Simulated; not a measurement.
# InSbC3: what a guessed cell relaxes into, part 3 of 3

Aim: relax a trial structure of InSbC3 and see where it ends.

DFT PBE, scalar-relativistic, plane waves, PAW. Earlier steps stand in the parts before.

### Step 4. Full relaxation

The end of the coarse run is made exact in the group found at a tolerance of 0.06 Å and reduced to its primitive cell.

File input.yaml:

```yaml
crystal:
  lattice:
    - [4.3511015998, 0.0, 0.0]
    - [0.0, 4.3511015998, 0.0]
    - [0.0, 0.0, 4.3511015998]
  atoms:
    - { symbol: In, position: [0.0, 0.0, 0.0] }
    - { symbol: Sb, position: [0.5, 0.5, 0.5] }
    - { symbol: C, position: [0.0, 0.5, 0.0] }
    - { symbol: C, position: [0.0, 0.0, 0.5] }
    - { symbol: C, position: [0.5, 0.0, 0.0] }
basis:
  ecutwfc: 420
kpoints:
  mp_grid: { grid: [10, 10, 10] }
hamiltonian:
  xc: pbe
scf:
  occupations: { method: gaussian, width: 0.1 }
output:
  forces: true
  stress: true
  eigenvalues: true
relax:
  adjacent_minimum: "off"
  f_tol: 0.01
  max_steps: 80
  cell: { stress_tol: 0.05 }
```

Launch:

```bash
dft run input.yaml --threads 1 --pin off --max-ram 2560MiB --backend cpu --events-out ev --progress --plain --runs-dir out
```

The log of the run:

```text
Warning: RAYON_NUM_THREADS=1 ignored (pool sized by the plan → 1); use --threads N
Engine: dft, x86_64-unknown-linux-gnu
Pseudopotentials: kind: paw
Pseudopotential: In, paw, valence charge 13, recommended cutoff 420 eV (normal), In.paw
Pseudopotential: Sb, paw, valence charge 15, recommended cutoff 420 eV (normal), Sb.paw
Pseudopotential: C, paw, valence charge 4, recommended cutoff 420 eV (normal), C.paw
Functional definition: PBE
  parameter kappa = 0.804
  parameter beta = 0.06672455060314922
  exchange = pbe_x(kappa = kappa, mu = beta*pi^2/3)
  correlation = pbe_c(beta = beta)
Crystal: 5 atoms, lattice volume = 82.375 Å³
Basis set: ecut = 420 eV, 1575 PW (Γ), exchange–correlation on 60×60×60 points (8 copies of the dense FFT grid, shifted against one another)
Bands: 25, of which v1, the nominal top of the filled ones, is band 20 counted from 1 (19 counted from 0)
Symmetry: 48 space group operations
Space group: Pm-3m (ITA 221), of the structure as read, at distance tolerance 4.4e-5 Å
k-points: 56 of 1000
Non-local potential: In, projectors of the file, l = 0: 2, l = 1: 2, l = 2: 2, l = 3: 2
Non-local potential: Sb, projectors of the file, l = 0: 2, l = 1: 2, l = 2: 2, l = 3: 2
Non-local potential: C, projectors of the file, l = 0: 2, l = 1: 2, l = 2: 1
PAW form: soft (Blöchl's): semilocal exchange-correlation on the pseudo side does not see the compensation charge
PAW one-centre angular grid: In, 590 points (default); XC on 64 Gauss nodes
PAW one-centre angular grid: Sb, 590 points (default); XC on 64 Gauss nodes
PAW one-centre angular grid: C, 110 points (default); XC on 64 Gauss nodes
Initial density: superposition of atomic densities (neutral atoms: chi_scale 0, normalization atom), corrected by the library's trained network
Initial wavefunctions: pseudopotential atomic-orbital guess
Functional: x = pbe(κ = 0.804, μ = 0.2195149727645171), c = pbe(β = 0.06672455060314922)
SCF iter   1: F=—  HF=-12820.260985 eV  |F-HF|=—  |Δ(HF+E_count)|=         —  Δρ=6.24e-3  dr2=4.54e-2  ethr=1.77e-3  ⟨swp⟩=6.9  Hψ=6865  notcnv=0
preconditioner: auto → Kerker (q_TF=auto, 2.419 Å⁻¹)  [metal: Δε(μ)=0.017 eV  Ē_g=9.452 eV  σ=0.100 eV  W_gap=0.10  n_scr=18 (ndim 8)  ℏωp=22.4 eV  f_vac=0.000  D(μ)=4.51/eV (n_scr^D=32)]
SCF iter   2: F=—  HF=-12820.254031 eV  |F-HF|=—  |Δ(HF+E_count)|=   6.95e-3  Δρ=3.18e-3  dr2=1.38e-2  ethr=1.14e-4  ⟨swp⟩=1.0  Hψ=1848  notcnv=0
SCF iter   3: F=—  HF=-12820.251580 eV  |F-HF|=—  |Δ(HF+E_count)|=   2.45e-3  Δρ=6.22e-4  dr2=4.70e-4  ethr=3.46e-5  ⟨swp⟩=2.0  Hψ=1579  notcnv=0
SCF iter   4: F=—  HF=-12820.251545 eV  |F-HF|=—  |Δ(HF+E_count)|=   3.50e-5  Δρ=1.68e-4  dr2=1.81e-5  ethr=1.17e-6  ⟨swp⟩=2.8  Hψ=2587  notcnv=0
SCF iter   5: F=—  HF=-12820.251647 eV  |F-HF|=—  |Δ(HF+E_count)|=   1.01e-4  Δρ=3.79e-5  dr2=1.05e-6  ethr=4.52e-8  ⟨swp⟩=2.8  Hψ=2646  notcnv=0
SCF iter   6: F=—  HF=-12820.251647 eV  |F-HF|=—  |Δ(HF+E_count)|=   6.54e-7  Δρ=1.07e-5  dr2=1.31e-7  ethr=2.50e-10  ⟨swp⟩=7.0  Hψ=6352  notcnv=0
SCF iter   7: F=-12820.251648 eV  HF=-12820.251648 eV  |F-HF|=3.38e-10  |Δ(HF+E_count)|=   6.30e-8  Δρ=3.17e-6  dr2=7.60e-9  ethr=2.50e-10  ⟨swp⟩=4.2  Hψ=4552  notcnv=0
SCF 1 converged in 7 iterations: F = -12820.251648 eV  dr2 = 7.60e-9
relax step   1: F+E_penalty+E_count = -12820.25164751 eV  Δ(F+E_penalty+E_count) = +0.000e0 eV  max|allowed force component| = 6.114e-29 eV/Å  Δτ_max = 0.0000 Å  P = +0.924 GPa  Ω = 82.375 Å³  (7 SCF iters, dr2 threshold 1.00e-7 eV, accepted)
Crystal: 5 atoms, lattice volume = 83.335 Å³
Basis set: ecut = 420 eV, 1647 PW (Γ), exchange–correlation on 60×60×60 points (8 copies of the dense FFT grid, shifted against one another)
Initial density: handed on by an earlier stage of this run
Initial wavefunctions: those handed on with the density
iter 1 solved again at ethr=6.77e-6 eV; its pass at ethr=3.10e-3 eV (dr2=2.71e-3 eV) is discarded
SCF iter   1: F=—  HF=-12820.253468 eV  |F-HF|=—  |Δ(HF+E_count)|=         —  Δρ=1.41e-3  dr2=3.05e-3  ethr=6.77e-6  ⟨swp⟩=2.0  Hψ=7643  notcnv=0
preconditioner: auto → Kerker (q_TF=auto, 2.414 Å⁻¹)  [metal: Δε(μ)=0.011 eV  Ē_g=9.375 eV  σ=0.100 eV  W_gap=0.06  n_scr=18 (ndim 8)  ℏωp=22.3 eV  f_vac=0.000  D(μ)=4.68/eV (n_scr^D=32)]
SCF iter   2: F=—  HF=-12820.253008 eV  |F-HF|=—  |Δ(HF+E_count)|=   4.60e-4  Δρ=6.96e-4  dr2=8.65e-4  ethr=6.77e-6  ⟨swp⟩=1.8  Hψ=1442  notcnv=0
SCF iter   3: F=—  HF=-12820.252840 eV  |F-HF|=—  |Δ(HF+E_count)|=   1.68e-4  Δρ=1.00e-4  dr2=1.40e-5  ethr=2.16e-6  ⟨swp⟩=2.0  Hψ=1664  notcnv=0
SCF iter   4: F=—  HF=-12820.252942 eV  |F-HF|=—  |Δ(HF+E_count)|=   1.02e-4  Δρ=1.61e-5  dr2=4.67e-7  ethr=1.25e-9  ⟨swp⟩=5.3  Hψ=7022  notcnv=0
iter 5 did not close the SCF: its close was put off for the readings that it lacked (scf_convergence_deferred on its scf_iter line)
SCF iter   5: F=-12820.252941 eV  HF=-12820.252941 eV  |F-HF|=8.17e-9  |Δ(HF+E_count)|=   6.60e-8  Δρ=5.37e-6  dr2=2.54e-8  ethr=1.17e-9  ⟨swp⟩=2.7  Hψ=2165  notcnv=0
SCF iter   6: F=-12820.252941 eV  HF=-12820.252941 eV  |F-HF|=1.12e-9  |Δ(HF+E_count)|=   1.77e-9  Δρ=1.52e-6  dr2=2.93e-9  ethr=6.36e-11  ⟨swp⟩=1.5  Hψ=4447  notcnv=0
SCF 2 converged in 6 iterations: F = -12820.252941 eV  dr2 = 2.93e-9
relax step   2: F+E_penalty+E_count = -12820.25294148 eV  Δ(F+E_penalty+E_count) = -1.294e-3 eV  max|allowed force component| = 3.194e-29 eV/Å  Δτ_max = 0.0000 Å  P = -0.068 GPa  Ω = 83.335 Å³  energy of the carried Pulay correction = -1.242e-3 eV  (6 SCF iters, dr2 threshold 5.00e-7 eV, accepted)
Crystal: 5 atoms, lattice volume = 83.268 Å³
iter 1 solved again at ethr=3.26e-8 eV; its pass at ethr=3.10e-3 eV (dr2=1.30e-5 eV) is discarded
SCF iter   1: F=—  HF=-12820.252936 eV  |F-HF|=—  |Δ(HF+E_count)|=         —  Δρ=9.66e-5  dr2=1.44e-5  ethr=3.26e-8  ⟨swp⟩=2.1  Hψ=7579  notcnv=0
preconditioner: auto → Kerker (q_TF=auto, 2.414 Å⁻¹)  [metal: Δε(μ)=0.011 eV  Ē_g=9.373 eV  σ=0.100 eV  W_gap=0.06  n_scr=18 (ndim 8)  ℏωp=22.3 eV  f_vac=0.000  D(μ)=4.73/eV (n_scr^D=32)]
SCF iter   2: F=—  HF=-12820.253043 eV  |F-HF|=—  |Δ(HF+E_count)|=   1.07e-4  Δρ=4.72e-5  dr2=4.01e-6  ethr=3.26e-8  ⟨swp⟩=1.8  Hψ=1461  notcnv=0
SCF iter   3: F=—  HF=-12820.253042 eV  |F-HF|=—  |Δ(HF+E_count)|=   9.75e-7  Δρ=6.79e-6  dr2=7.70e-8  ethr=1.00e-8  ⟨swp⟩=2.0  Hψ=1650  notcnv=0
iter 4 did not close the SCF: its close was put off for the readings that it lacked (scf_convergence_deferred on its scf_iter line)
SCF iter   4: F=-12820.253042 eV  HF=-12820.253042 eV  |F-HF|=5.13e-10  |Δ(HF+E_count)|=   1.38e-8  Δρ=8.76e-7  dr2=9.56e-10  ethr=1.93e-10  ⟨swp⟩=2.0  Hψ=1907  notcnv=0
iter 5 did not close the SCF: its close was put off for the readings that it lacked (scf_convergence_deferred on its scf_iter line)
SCF iter   5: F=-12820.253042 eV  HF=-12820.253042 eV  |F-HF|=6.18e-11  |Δ(HF+E_count)|=  2.91e-11  Δρ=3.28e-7  dr2=1.33e-10  ethr=2.39e-12  ⟨swp⟩=2.2  Hψ=2076  notcnv=0
SCF iter   6: F=-12820.253042 eV  HF=-12820.253042 eV  |F-HF|=1.82e-12  |Δ(HF+E_count)|=  9.09e-12  Δρ=8.44e-8  dr2=6.36e-12  ethr=1.00e-12  ⟨swp⟩=2.0  Hψ=3791  notcnv=0
SCF 3 converged in 6 iterations: F = -12820.253042 eV  dr2 = 6.36e-12
relax step   3: F+E_penalty+E_count = -12820.25304167 eV  Δ(F+E_penalty+E_count) = -1.002e-4 eV  max|allowed force component| = 1.249e-29 eV/Å  Δτ_max = 0.0000 Å  P = -0.001 GPa  Ω = 83.268 Å³  energy of the carried Pulay correction = -1.157e-3 eV  (6 SCF iters, dr2 threshold 1.16e-8 eV, accepted)
Initial wavefunctions: pseudopotential atomic-orbital guess (no wavefunctions were taken with the density)
iter 1 solved again at ethr=3.32e-8 eV; its pass at ethr=3.10e-3 eV (dr2=1.33e-5 eV) is discarded
SCF iter   1: F=—  HF=-12820.254064 eV  |F-HF|=—  |Δ(HF+E_count)|=         —  Δρ=3.19e-5  dr2=1.79e-7  ethr=3.32e-8  ⟨swp⟩=3.2  Hψ=10559  notcnv=0
SCF iter   2: F=—  HF=-12820.254165 eV  |F-HF|=—  |Δ(HF+E_count)|=   1.01e-4  Δρ=1.69e-5  dr2=4.26e-8  ethr=4.47e-10  ⟨swp⟩=2.1  Hψ=2459  notcnv=0
SCF iter   3: F=—  HF=-12820.254165 eV  |F-HF|=—  |Δ(HF+E_count)|=   1.29e-7  Δρ=2.08e-6  dr2=1.50e-9  ethr=1.07e-10  ⟨swp⟩=2.0  Hψ=1966  notcnv=0
SCF iter   4: F=—  HF=-12820.254165 eV  |F-HF|=—  |Δ(HF+E_count)|=   1.14e-9  Δρ=4.88e-7  dr2=1.09e-10  ethr=3.75e-12  ⟨swp⟩=2.3  Hψ=2558  notcnv=0
iter 5 did not close the SCF: its close was put off for the readings that it lacked (scf_convergence_deferred on its scf_iter line)
SCF iter   5: F=-12820.254165 eV  HF=-12820.254165 eV  |F-HF|=5.46e-12  |Δ(HF+E_count)|=  2.18e-11  Δρ=7.66e-8  dr2=6.73e-12  ethr=1.00e-12  ⟨swp⟩=1.7  Hψ=1792  notcnv=0
SCF iter   6: F=-12820.254165 eV  HF=-12820.254165 eV  |F-HF|=5.46e-12  |Δ(HF+E_count)|=    0.00e0  Δρ=2.94e-8  dr2=8.04e-13  ethr=1.00e-12  ⟨swp⟩=3.0  Hψ=4427  notcnv=0
SCF 4 converged in 6 iterations: F = -12820.254165 eV  dr2 = 8.04e-13
relax step   4: F+E_penalty+E_count = -12820.25416540 eV  Δ(F+E_penalty+E_count) = -1.124e-3 eV  max|allowed force component| = 4.503e-30 eV/Å  Δτ_max = 0.0000 Å  P = +0.012 GPa  Ω = 83.268 Å³  stress off target by 1.23e-2 GPa  SCF on the basis re-selected at this cell (its energy is not comparable with the rows above)  (6 SCF iters)
basis re-selected at this cell: Δ(F+E_penalty+E_count) = -1.124e-3 eV, ΔP = +0.013 GPa vs the last step (what re-selecting the basis moved, of the pressure what is left beyond the Pulay correction that the steps carried, after the strain that the cell walked since its last selection, with what the two solves' SCF thresholds leave and, on support functions, any second-order correction that the steps lacked; it is no measure of the basis error at this ecutwfc). This SCF's stress stands 1.23e-2 GPa from its target on what of the cell is left free (relax.cell.stress_tol is 5.00e-2 GPa) and its largest allowed force component is 4.50e-30 eV/Å (relax.f_tol is 1.00e-2 eV/Å): within both
SCF converged after 6 iterations
Free energy (F): -12820.254165 eV
Harris-Foulkes:  -12820.254165 eV  (|F-HF|=5.46e-12)
Internal energy: -12820.230522 eV  (E = F + TS)
E sigma→0 (E₀):  -12820.242344 eV
Entropy (-TS):   -0.023643 eV (-4.729 meV/atom)
Fermi energy:    8.350517 eV
--- Per-component energies (eV) ---
  E_band       = -197.322831
  E_kinetic    = 684.124515
  E_local      = -2949.784331  (includes V_loc(G=0)·N_el)
  E_nonlocal   = 814.436898
  E_hartree    = 1213.141576
  E_xc         = -488.020350
  E_vxc        = -361.054134  (∫ρ·V_xc dr)
  E_paw        = -9023.441389  (= ΣΔE_a)
  E_vpaw       = -811.328962  (= ΣTr[D̂ρ^β])
  E_aug_tail   = 0.000033  (compensation charges beyond the density's cutoff)
  E_ewald      = -3070.687475
  E_smearing   = -0.023643  (= −TS)
  E_closure    = -0.000000  (closes the sum)
  Σ components = -12820.254165   (vs F -12820.254165, Δ=0.00e0)
--- Forces (eV/Å), atoms counted from 1 ---
  atom   1  In    -0.00000000     0.00000000     0.00000000
  atom   2  Sb     0.00000000    -0.00000000     0.00000000
  atom   3  C     -0.00000000    -0.00000000    -0.00000000
  atom   4  C      0.00000000    -0.00000000     0.00000000
  atom   5  C      0.00000000     0.00000000     0.00000000
  max |Σ_I F_I| component: 3.78e-30 eV/Å
--- Stress (GPa, compression-positive) ---
        0.012307      -0.000000      -0.000000
       -0.000000       0.012307      -0.000000
       -0.000000      -0.000000       0.012307
  P = ⅓ Tr σ = 0.0123 GPa (0.123 kbar)
--- Band table (eV; the first three rows and the last of 56) ---
  k-point 0: bands = ["-20.9130", "-20.9130", "-20.9097", "-20.9097", "-20.9097", "-6.0476", "-6.0476", "-5.2356", "-5.2356", "-5.2356", "-4.5200", "1.1168", "1.2652", "1.2652", "4.0476", "4.0476", "4.0476", "8.0212", "8.0212", "8.0212", "8.5407", "8.5407", "8.5407", "12.2431", "12.2431"]
  k-point 1: bands = ["-20.9130", "-20.9127", "-20.9098", "-20.9098", "-20.9097", "-6.0471", "-6.0305", "-5.2392", "-5.2392", "-5.2355", "-4.4542", "0.7701", "1.1581", "1.2732", "4.1111", "4.1111", "4.5125", "7.8921", "7.9672", "7.9672", "8.4568", "8.5171", "8.5171", "11.9811", "12.1195"]
  k-point 2: bands = ["-20.9130", "-20.9119", "-20.9100", "-20.9100", "-20.9097", "-6.0456", "-5.9867", "-5.2486", "-5.2486", "-5.2352", "-4.2537", "-0.1113", "1.1297", "1.2947", "4.2934", "4.2934", "5.4372", "7.6209", "7.7391", "7.7391", "8.2502", "8.5322", "8.5322", "11.3728", "11.8306"]
  k-point 55: bands = ["-20.9116", "-20.9116", "-20.9116", "-20.9082", "-20.9082", "-5.7017", "-5.7017", "-5.3165", "-5.3165", "-5.3165", "-1.2183", "-1.2183", "-1.2183", "0.2280", "0.9460", "4.3881", "4.3881", "4.3881", "9.9862", "9.9862", "9.9862", "10.2078", "10.2078", "12.5740", "12.5740"]
--- Relaxed structure (3 steps of the walk, 3 accepted, 1 SCFs on fresh bases) ---
  F+E_penalty+E_count = -12820.25416540 eV   max|allowed force component| = 4.503e-30 eV/Å   (the final SCF, on the basis selected at the relaxed cell)
  cell:  # Å, volume = 83.2680 Å³
    - [4.366761093345011, -1.2839532962581571e-33, -1.2839532962581572e-34]
    - [-1.2839532962581571e-33, 4.366761093345011, 1.2839532962581572e-34]
    - [0.0, 1.2839532962581572e-34, 4.366761093345011]
  atoms:
    - { symbol: In, position: [4.538690865580294e-38, 1.8442934312516298e-37, -5.763416979748253e-39] }
    - { symbol: Sb, position: [0.5, 0.5, 0.5] }
    - { symbol: C, position: [-4.106434594482287e-38, 0.5, -5.763416979746017e-39] }
    - { symbol: C, position: [-6.627929520604847e-38, 1.1526833920584598e-38, 0.5] }
    - { symbol: C, position: [0.5, 2.4206351286225106e-37, -5.7634169797513626e-39] }
```

Run time: 35 s. Hardware: 1 thread of Intel Xeon Platinum 8259CL at 2.50GHz (Skylake/Cascade Lake), shared host; peak memory 0.43 GiB.

Step by step:

```csv
step,energy from step 1 (eV/cell),largest force component (eV/Å),pressure (GPa),volume (Å³)
1,0.0000,0.0000,0.92,82.38
2,-0.0013,0.0000,-0.07,83.33
3,-0.0014,0.0000,0.00,83.27
4,-0.0025,0.0000,0.01,83.27
```

Step 1 is the start. Step 4 repeats the geometry before it on a plane-wave basis chosen anew for that cell, so its energy need not be comparable with the rows above.

|  | before | after | change |
| --- | --- | --- | --- |
| a (Å) | 4.351 | 4.367 | +0.4 % |
| b (Å) | 4.351 | 4.367 | +0.4 % |
| c (Å) | 4.351 | 4.367 | +0.4 % |
| volume (Å³/atom) | 16.48 | 16.65 | +1.1 % |
| shortest distance (Å) | 2.176 | 2.183 | +0.4 % |
| space group (0.01 Å) | Pm-3m | Pm-3m | same |

The run keeps the 48 symmetry operations of the start, so it could not have lowered the symmetry.

### Step 5. Summary of results

The summary covers parts 1 to 3. Changes of volume or cell count from the first structure of part 1.

| quantity | value |
| --- | --- |
| symmetry at the end (tolerance 0.05 Å) | space group Pm-3m (No. 221) |
| conventional cell | a = 4.367 Å, b = 4.367 Å, c = 4.367 Å, α = 90.00°, β = 90.00°, γ = 90.00° |
| volume | 16.65 Å³/atom |
| energy over the elements | +2.98 eV/atom |
| gap on the mesh | none (metal) |

**Reading.** The space group Pm-3m (No. 221) is kept, and the volume per atom shrinks by 10.8 % from the first guess. With a positive formation energy it can't be a ground state. No finished test with a distortion of lower symmetry is shown, so the end may be a saddle point. The runs treat Sb without spin-orbit coupling.
